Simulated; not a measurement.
Predict the output of the script below (the Python package of the program (0.2.0)).

`ch5f2nsi_bde.py`:
```python
# -*- coding: utf-8 -*-
"""X-H bond energies of CH5F2NSi without relaxation."""

import logging
import sys

import dft as az

logging.basicConfig(stream=sys.stdout, format="[%(levelname)s] %(message)s")
logger = logging.getLogger("calc")
logger.setLevel(logging.INFO)


def energy_of(molecule, charge=0, unpaired=0):
    calc = (
        molecule.calculation()
        .basis(gaussian="def2-TZVP")
        .functional("pbe0", dispersion="d4")
    )
    if charge:
        calc = calc.charge(charge)
    if unpaired:
        calc = calc.spin("collinear", total=unpaired)
    return calc.run(threads=1).report["free_energy_ev"]

GEOMETRY = """
C    -1.18710    0.17490   -0.59000
N    -0.18090   -0.65740   -0.12530
Si    1.11710   -0.10460    0.76910
F     0.68170    0.91070    1.89480
F     2.10430    0.66170   -0.25860
H    -0.85450    0.99190   -1.29840
H    -1.71750    0.72770    0.23030
H    -1.94980   -0.35530   -1.13920
H     0.21760   -1.13500   -0.87670
H     1.85210   -1.26560    1.39690
"""

def without(molecule, index):
    rest = az.Crystal.molecule()
    for i, site in enumerate(molecule.cartesian_sites):
        if i != index:
            rest = rest.atom(site.symbol, site.position_ang)
    return rest


def main():
    molecule = az.Crystal.molecule()
    for line in GEOMETRY.strip().splitlines():
        symbol, *xyz = line.split()
        molecule = molecule.atom(symbol, [float(v) for v in xyz])

    whole = energy_of(molecule, 0)
    hydrogen = energy_of(az.Crystal.molecule().atom("H", (0, 0, 0)), 0, 1)
    logger.info(f"E(molecule) = {whole:.5f} eV, E(H) = {hydrogen:.5f} eV")
    for index in [7, 8, 9]:
        radical = energy_of(without(molecule, index), 0, 1)
        logger.info(f"H{index}: homolysis {96.485332 * (radical + hydrogen - whole):.1f} kJ/mol")
        anion = energy_of(without(molecule, index), -1)
        logger.info(f"H{index}: loss of a proton {96.485332 * (anion - whole):.1f} kJ/mol")


if __name__ == "__main__":
    main()
```

Output of `python ch5f2nsi_bde.py`:
```text
[INFO] E(molecule) = -15916.25732 eV, E(H) = -13.63389 eV
[INFO] H7: homolysis 443.1 kJ/mol
[INFO] H7: loss of a proton 1771.6 kJ/mol
[INFO] H8: homolysis 433.3 kJ/mol
[INFO] H8: loss of a proton 1571.5 kJ/mol
[INFO] H9: homolysis 411.7 kJ/mol
[INFO] H9: loss of a proton 1682.5 kJ/mol
```

What to keep in mind:
- These settings explore the input space; basis and method may be short of convergence.
- The geometry is a force-field or estimated start, not a minimum of this method, and the basis set is short of its limit. All parts are taken at fixed geometry, without zero-point energy.
- Anions want diffuse functions, which this basis lacks.
- Finished in 67 s on 1 thread of Arm Neoverse V1, on a shared host, peak memory 0.54 GiB.
